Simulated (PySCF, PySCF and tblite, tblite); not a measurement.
**C₆H₁₀OSSi: conformers and averaged spectra**

Aim: find the conformers of C₆H₁₀OSSi (`C#C[C@@]1(CO[SiH3])C[C@H]1S`), weigh them, and average their properties.

Programs: PySCF 2.14.0 with density-fitted response routines of our own, and tblite 0.8.0. All values are computed, except where a source is named. Atoms count from 0 throughout.

## Step 1: The starting structure

19 atoms, charge 0, multiplicity 1; geometry from: MMFF94s geometry.

Bonds of the start (Å): C0–C1 1.20, C0–H9 1.08, C1–C2 1.45, C2–C3 1.51, C2–C6 1.53, C2–C7 1.53, C3–H10 1.11, C3–H11 1.10, C3–O4 1.42, C6–C7 1.51, C6–H15 1.08, C6–H16 1.08, C7–H17 1.07, C7–S8 1.74, O4–Si5 1.66, S8–H18 1.34, Si5–H12 1.49, Si5–H13 1.48, Si5–H14 1.49.

## Step 2: GFN2-xTB relaxation, conformer 1

The job: settings as JSON, then the geometry in Å.

```
{"job": {"xc": "GFN2-xTB", "basis": "xTB", "kind": "relax"}, "charge": 0, "multiplicity": 1}
C     -2.804100    -1.532200     0.663000
C     -1.876300    -0.830300     0.383200
C     -0.723500    -0.008700     0.067300
C      0.601700    -0.724500     0.171000
O      1.682600     0.094000    -0.242500
Si     3.216400    -0.535700    -0.190400
C     -0.940100     1.001800    -1.059900
C     -0.764900     1.493800     0.361100
S     -2.085900     2.281900     1.170400
H     -3.653800    -2.143800     0.910800
H      0.748300    -1.025200     1.226700
H      0.561400    -1.641500    -0.438900
H      3.526200    -0.910200     1.222200
H      3.283000    -1.747100    -1.043300
H      4.188900     0.483200    -0.669900
H     -1.919400     1.063300    -1.512400
H     -0.126000     1.184200    -1.746800
H      0.178600     1.959000     0.582300
H     -3.102800     1.547200     0.698700
```

Command:

```sh
$ OMP_NUM_THREADS=1 python ens_run.py task.json out
```

This one command runs the whole study; its stages follow in the order run.

Standard output:

```text
step      E/eV     max force
  0    -732.96256    1.896
  1    -733.02296    2.739
  2    -733.04990    2.079
  3    -733.08829    0.409
  4    -733.09921    0.370
  5    -733.11398    0.365
  6    -733.12111    0.308
  7    -733.13506    0.247
  8    -733.14328    0.221
  9    -733.14994    0.247
 10    -733.15500    0.196
 11    -733.15979    0.181
 12    -733.16387    0.163
 13    -733.16719    0.141
 14    -733.16979    0.138
 15    -733.17217    0.100
 16    -733.17446    0.108
 17    -733.17646    0.106
 18    -733.17821    0.111
 19    -733.17986    0.088
 20    -733.18149    0.105
 21    -733.18327    0.095
 22    -733.18531    0.124
 23    -733.18736    0.119
 24    -733.18906    0.084
 25    -733.19047    0.087
 26    -733.19196    0.118
 27    -733.19369    0.151
 28    -733.19526    0.129
 29    -733.19630    0.065
 30    -733.19695    0.055
 31    -733.19754    0.066
 32    -733.19822    0.059
 33    -733.19889    0.058
 34    -733.19946    0.051
 35    -733.20000    0.057
 36    -733.20068    0.069
 37    -733.20152    0.060
 38    -733.20235    0.063
 39    -733.20301    0.057
 40    -733.20356    0.055
 41    -733.20413    0.060
 42    -733.20470    0.055
 43    -733.20515    0.050
 44    -733.20541    0.036
 45    -733.20541    0.036
 46    -733.20550    0.033
 47    -733.20568    0.167
 48    -733.20578    0.126
 49    -733.20592    0.035
 50    -733.20603    0.027
 51    -733.20623    0.076
 52    -733.20637    0.064
 53    -733.20652    0.031
 54    -733.20667    0.035
 55    -733.20683    0.062
 56    -733.20696    0.052
 57    -733.20707    0.029
 58    -733.20718    0.027
 59    -733.20729    0.052
 60    -733.20739    0.049
 61    -733.20748    0.023
 62    -733.20755    0.020
 63    -733.20764    0.043
 64    -733.20773    0.050
 65    -733.20781    0.032
 66    -733.20788    0.017
 67    -733.20794    0.028
 68    -733.20799    0.031
 69    -733.20804    0.019
 70    -733.20808    0.014
 71    -733.20810    0.014
 72    -733.20813    0.015
 73    -733.20815    0.010
 74    -733.20817    0.013
 75    -733.20819    0.014
 76    -733.20821    0.014
 77    -733.20823    0.009
 78    -733.20824    0.013
 79    -733.20827    0.018
 80    -733.20830    0.026
 81    -733.20833    0.023
 82    -733.20835    0.012
 83    -733.20837    0.012
 84    -733.20840    0.017
 85    -733.20842    0.019
 86    -733.20843    0.011
 87    -733.20845    0.009
 88    -733.20846    0.014
 89    -733.20847    0.014
 90    -733.20849    0.009
 91    -733.20850    0.009
 92    -733.20852    0.012
 93    -733.20853    0.014
 94    -733.20854    0.009
 95    -733.20855    0.007
 96    -733.20855    0.010
 97    -733.20856    0.014
 98    -733.20857    0.011
 99    -733.20857    0.005
100    -733.20858    0.005
101    -733.20858    0.008
102    -733.20859    0.006
103    -733.20859    0.003
```

Wall time 1.2 s (1 thread of AMD EPYC 7R43, shared host).

The energy fell by 0.246 eV, and the atoms moved 0.20 Å (root mean square).

GFN2-xTB relaxation, conformer 2:

The job: settings as JSON, then the geometry in Å.

```
{"job": {"xc": "GFN2-xTB", "basis": "xTB", "kind": "relax"}, "charge": 0, "multiplicity": 1}
C     -1.789400     1.931500     1.294600
C     -1.299000     0.983900     0.760400
C     -0.669800    -0.170200     0.142100
C      0.607300     0.144200    -0.619700
O      1.652200     0.361600     0.339200
Si     3.129000     0.852200    -0.243200
C     -0.768600    -1.477900     0.887300
C     -1.536000    -1.301700    -0.381000
S     -3.278100    -1.299500    -0.357800
H     -2.245500     2.781500     1.767600
H      0.878100    -0.710100    -1.259500
H      0.452300     1.015200    -1.247700
H      2.970400     2.138500    -0.954100
H      4.086100     1.011700     0.884800
H      3.637700    -0.161900    -1.184700
H     -1.301400    -1.498100     1.849800
H      0.095500    -2.134000     0.880700
H     -1.162800    -1.856300    -1.245300
H     -3.467900    -0.601200     0.781800
```

Standard output:

```text
step      E/eV     max force
  0    -732.92212    1.388
  1    -732.97092    3.502
  2    -733.03642    0.998
  3    -733.05895    0.392
  4    -733.07239    0.349
  5    -733.08281    0.314
  6    -733.09127    0.283
  7    -733.10189    0.246
  8    -733.11123    0.206
  9    -733.11813    0.216
 10    -733.12344    0.167
 11    -733.12826    0.211
 12    -733.13298    0.192
 13    -733.13662    0.170
 14    -733.13889    0.151
 15    -733.14071    0.095
 16    -733.14276    0.112
 17    -733.14462    0.096
 18    -733.14598    0.083
 19    -733.14708    0.079
 20    -733.14825    0.091
 21    -733.14960    0.096
 22    -733.15114    0.106
 23    -733.15271    0.127
 24    -733.15413    0.104
 25    -733.15540    0.081
 26    -733.15667    0.084
 27    -733.15807    0.127
 28    -733.15942    0.133
 29    -733.16042    0.087
 30    -733.16104    0.059
 31    -733.16155    0.057
 32    -733.16220    0.077
 33    -733.16303    0.100
 34    -733.16395    0.084
 35    -733.16478    0.065
 36    -733.16549    0.064
 37    -733.16613    0.050
 38    -733.16671    0.061
 39    -733.16723    0.076
 40    -733.16771    0.059
 41    -733.16818    0.063
 42    -733.16858    0.045
 43    -733.16891    0.054
 44    -733.16918    0.052
 45    -733.16943    0.037
 46    -733.16943    0.037
 47    -733.16953    0.049
 48    -733.16958    0.119
 49    -733.16971    0.021
 50    -733.16975    0.025
 51    -733.16986    0.031
 52    -733.16992    0.022
 53    -733.16998    0.020
 54    -733.17003    0.022
 55    -733.17007    0.022
 56    -733.17012    0.021
 57    -733.17017    0.015
 58    -733.17020    0.014
 59    -733.17022    0.011
 60    -733.17024    0.010
 61    -733.17026    0.009
 62    -733.17028    0.012
 63    -733.17030    0.012
 64    -733.17034    0.014
 65    -733.17037    0.013
 66    -733.17040    0.011
 67    -733.17042    0.014
 68    -733.17045    0.014
 69    -733.17047    0.014
 70    -733.17049    0.010
 71    -733.17051    0.008
 72    -733.17052    0.009
 73    -733.17054    0.014
 74    -733.17056    0.012
 75    -733.17057    0.010
 76    -733.17058    0.008
 77    -733.17058    0.007
 78    -733.17060    0.009
 79    -733.17061    0.009
 80    -733.17062    0.008
 81    -733.17063    0.006
 82    -733.17063    0.006
 83    -733.17064    0.007
 84    -733.17065    0.008
 85    -733.17066    0.007
 86    -733.17066    0.005
 87    -733.17067    0.005
 88    -733.17067    0.007
 89    -733.17068    0.008
 90    -733.17069    0.008
 91    -733.17070    0.008
 92    -733.17071    0.009
 93    -733.17072    0.007
 94    -733.17073    0.008
 95    -733.17073    0.007
 96    -733.17074    0.006
 97    -733.17075    0.006
 98    -733.17075    0.006
 99    -733.17076    0.008
100    -733.17077    0.011
101    -733.17079    0.010
102    -733.17080    0.009
103    -733.17082    0.010
104    -733.17083    0.009
105    -733.17085    0.011
106    -733.17087    0.013
107    -733.17088    0.009
108    -733.17089    0.009
109    -733.17090    0.007
110    -733.17091    0.007
111    -733.17092    0.007
112    -733.17092    0.008
113    -733.17093    0.008
114    -733.17094    0.029
115    -733.17095    0.011
116    -733.17096    0.012
117    -733.17097    0.007
118    -733.17098    0.007
119    -733.17098    0.008
120    -733.17099    0.012
121    -733.17100    0.010
122    -733.17102    0.007
123    -733.17103    0.008
124    -733.17103    0.007
125    -733.17104    0.008
126    -733.17105    0.010
127    -733.17106    0.011
128    -733.17108    0.012
129    -733.17110    0.013
130    -733.17112    0.012
131    -733.17114    0.011
132    -733.17116    0.011
133    -733.17118    0.011
134    -733.17120    0.011
135    -733.17121    0.009
136    -733.17122    0.008
137    -733.17123    0.010
138    -733.17124    0.010
139    -733.17125    0.007
140    -733.17125    0.005
141    -733.17126    0.005
142    -733.17126    0.007
143    -733.17127    0.006
144    -733.17127    0.004
```

Wall time 1.6 s (1 thread of AMD EPYC 7R43, shared host).

The energy fell by 0.249 eV, and the atoms moved 0.19 Å (root mean square).

## Step 3: GFN2-xTB relaxation, conformer 3

The job: settings as JSON, then the geometry in Å.

```
{"job": {"xc": "GFN2-xTB", "basis": "xTB", "kind": "relax"}, "charge": 0, "multiplicity": 1}
C     -2.165600    -2.202400     1.477700
C     -1.513100    -1.316700     0.992600
C     -0.693700    -0.270800     0.428100
C      0.709900    -0.701500     0.057800
O      1.435800     0.339400    -0.566700
Si     2.997900     0.031500    -1.044200
C     -1.431800     0.709000    -0.487300
C     -0.918500     1.182300     0.857000
S     -2.053000     1.644600     2.090900
H     -2.776600    -2.970800     1.911600
H      1.224700    -1.010000     0.986800
H      0.645200    -1.579400    -0.603800
H      3.571500     1.242500    -1.668500
H      3.802300    -0.340200     0.150300
H      3.002300    -1.089400    -1.998800
H     -2.502900     0.579000    -0.614500
H     -0.924100     1.071200    -1.367700
H     -0.057700     1.824700     0.829800
H     -2.362500     2.866400     1.617500
```

Standard output:

```text
step      E/eV     max force
  0    -732.91773    1.744
  1    -733.00441    0.649
  2    -733.02717    1.662
  3    -733.03711    1.398
  4    -733.05516    0.376
  5    -733.06477    0.338
  6    -733.07776    0.442
  7    -733.08922    0.413
  8    -733.09987    0.302
  9    -733.10719    0.267
 10    -733.11325    0.246
 11    -733.11860    0.217
 12    -733.12329    0.172
 13    -733.12719    0.147
 14    -733.13052    0.168
 15    -733.13320    0.122
 16    -733.13532    0.096
 17    -733.13703    0.080
 18    -733.13860    0.117
 19    -733.14025    0.121
 20    -733.14192    0.105
 21    -733.14350    0.102
 22    -733.14507    0.096
 23    -733.14672    0.122
 24    -733.14828    0.102
 25    -733.14961    0.079
 26    -733.15072    0.064
 27    -733.15171    0.084
 28    -733.15256    0.086
 29    -733.15319    0.061
 30    -733.15369    0.051
 31    -733.15417    0.045
 32    -733.15473    0.057
 33    -733.15535    0.070
 34    -733.15603    0.066
 35    -733.15686    0.078
 36    -733.15794    0.102
 37    -733.15924    0.101
 38    -733.16046    0.078
 39    -733.16129    0.062
 40    -733.16180    0.052
 41    -733.16217    0.042
 42    -733.16256    0.040
 43    -733.16290    0.043
 44    -733.16312    0.027
 45    -733.16312    0.027
 46    -733.16318    0.050
 47    -733.16330    0.049
 48    -733.16338    0.036
 49    -733.16353    0.054
 50    -733.16365    0.055
 51    -733.16378    0.033
 52    -733.16390    0.025
 53    -733.16403    0.045
 54    -733.16416    0.050
 55    -733.16427    0.032
 56    -733.16434    0.021
 57    -733.16440    0.026
 58    -733.16446    0.032
 59    -733.16454    0.028
 60    -733.16460    0.017
 61    -733.16466    0.019
 62    -733.16470    0.020
 63    -733.16476    0.023
 64    -733.16483    0.020
 65    -733.16489    0.016
 66    -733.16495    0.017
 67    -733.16499    0.014
 68    -733.16502    0.016
 69    -733.16505    0.015
 70    -733.16508    0.014
 71    -733.16511    0.013
 72    -733.16513    0.010
 73    -733.16515    0.012
 74    -733.16517    0.012
 75    -733.16519    0.013
 76    -733.16521    0.012
 77    -733.16522    0.009
 78    -733.16523    0.009
 79    -733.16524    0.009
 80    -733.16525    0.010
 81    -733.16526    0.007
 82    -733.16526    0.006
 83    -733.16527    0.006
 84    -733.16528    0.010
 85    -733.16529    0.011
 86    -733.16530    0.011
 87    -733.16531    0.011
 88    -733.16532    0.012
 89    -733.16534    0.014
 90    -733.16536    0.013
 91    -733.16537    0.012
 92    -733.16539    0.009
 93    -733.16539    0.008
 94    -733.16540    0.007
 95    -733.16540    0.003
```

It took 1.1 s on 1 thread of AMD EPYC 7R43, shared host.

Relaxing gained 0.248 eV and moved the atoms by 0.19 Å on average (rms).

GFN2-xTB relaxation, conformer 4:

The job: settings as JSON, then the geometry in Å.

```
{"job": {"xc": "GFN2-xTB", "basis": "xTB", "kind": "relax"}, "charge": 0, "multiplicity": 1}
C      1.608500     2.285500     0.849300
C      1.189600     1.276200     0.346500
C      0.708700     0.049000    -0.238900
C     -0.780100     0.079400    -0.601200
O     -1.541200    -0.087800     0.608800
Si    -3.199100     0.026900     0.498500
C      1.646000    -0.657400    -1.194200
C      1.312000    -1.286600     0.136000
S      2.554300    -1.510100     1.332600
H      1.950900     3.187300     1.300100
H     -1.026200     1.018600    -1.093200
H     -1.019300    -0.750100    -1.284400
H     -3.802700    -0.177300     1.848800
H     -3.553300     1.364400    -0.028500
H     -3.689100    -0.996800    -0.440700
H      2.636100    -0.249000    -1.327100
H      1.242900    -1.120400    -2.080900
H      0.630200    -2.148800     0.098000
H      3.122100    -0.293600     1.262900
```

Standard output:

```text
step      E/eV     max force
  0    -732.91734    1.519
  1    -733.01243    0.743
  2    -733.04410    0.433
  3    -733.05687    0.557
  4    -733.05976    1.391
  5    -733.07364    0.322
  6    -733.08042    0.320
  7    -733.09268    0.465
  8    -733.09995    0.310
  9    -733.10661    0.215
 10    -733.11120    0.220
 11    -733.11577    0.242
 12    -733.11969    0.152
 13    -733.12271    0.141
 14    -733.12493    0.144
 15    -733.12700    0.123
 16    -733.12907    0.113
 17    -733.13085    0.133
 18    -733.13225    0.112
 19    -733.13351    0.084
 20    -733.13484    0.099
 21    -733.13640    0.116
 22    -733.13826    0.124
 23    -733.14027    0.113
 24    -733.14221    0.103
 25    -733.14404    0.108
 26    -733.14580    0.118
 27    -733.14743    0.130
 28    -733.14870    0.092
 29    -733.14955    0.057
 30    -733.15010    0.064
 31    -733.15054    0.053
 32    -733.15103    0.076
 33    -733.15162    0.082
 34    -733.15225    0.057
 35    -733.15290    0.062
 36    -733.15360    0.054
 37    -733.15436    0.065
 38    -733.15513    0.071
 39    -733.15582    0.063
 40    -733.15636    0.054
 41    -733.15680    0.052
 42    -733.15718    0.052
 43    -733.15749    0.052
 44    -733.15774    0.051
 45    -733.15794    0.033
 46    -733.15794    0.033
 47    -733.15801    0.038
 48    -733.15808    0.113
 49    -733.15822    0.034
 50    -733.15830    0.043
 51    -733.15848    0.062
 52    -733.15862    0.047
 53    -733.15880    0.040
 54    -733.15896    0.042
 55    -733.15913    0.051
 56    -733.15932    0.051
 57    -733.15954    0.059
 58    -733.15976    0.042
 59    -733.15992    0.040
 60    -733.16002    0.028
 61    -733.16013    0.027
 62    -733.16027    0.033
 63    -733.16043    0.038
 64    -733.16059    0.036
 65    -733.16074    0.036
 66    -733.16090    0.032
 67    -733.16106    0.038
 68    -733.16120    0.028
 69    -733.16130    0.028
 70    -733.16138    0.021
 71    -733.16145    0.022
 72    -733.16152    0.025
 73    -733.16160    0.020
 74    -733.16169    0.025
 75    -733.16177    0.022
 76    -733.16184    0.023
 77    -733.16190    0.021
 78    -733.16196    0.021
 79    -733.16203    0.025
 80    -733.16210    0.020
 81    -733.16216    0.019
 82    -733.16220    0.016
 83    -733.16225    0.016
 84    -733.16230    0.017
 85    -733.16237    0.018
 86    -733.16244    0.020
 87    -733.16252    0.022
 88    -733.16258    0.019
 89    -733.16263    0.018
 90    -733.16270    0.022
 91    -733.16277    0.023
 92    -733.16285    0.020
 93    -733.16292    0.020
 94    -733.16298    0.020
 95    -733.16303    0.019
 96    -733.16308    0.018
 97    -733.16311    0.013
 98    -733.16313    0.012
 99    -733.16315    0.012
100    -733.16316    0.013
101    -733.16318    0.010
102    -733.16320    0.007
103    -733.16320    0.007
104    -733.16321    0.006
105    -733.16322    0.007
106    -733.16323    0.008
107    -733.16323    0.005
108    -733.16324    0.005
109    -733.16324    0.004
110    -733.16324    0.004
```

Run time: 1.3 s. Hardware: 1 thread of AMD EPYC 7R43, shared host.

Relaxing gained 0.246 eV and moved the atoms by 0.22 Å on average (rms).

(Part 1 of 4 ends here.)
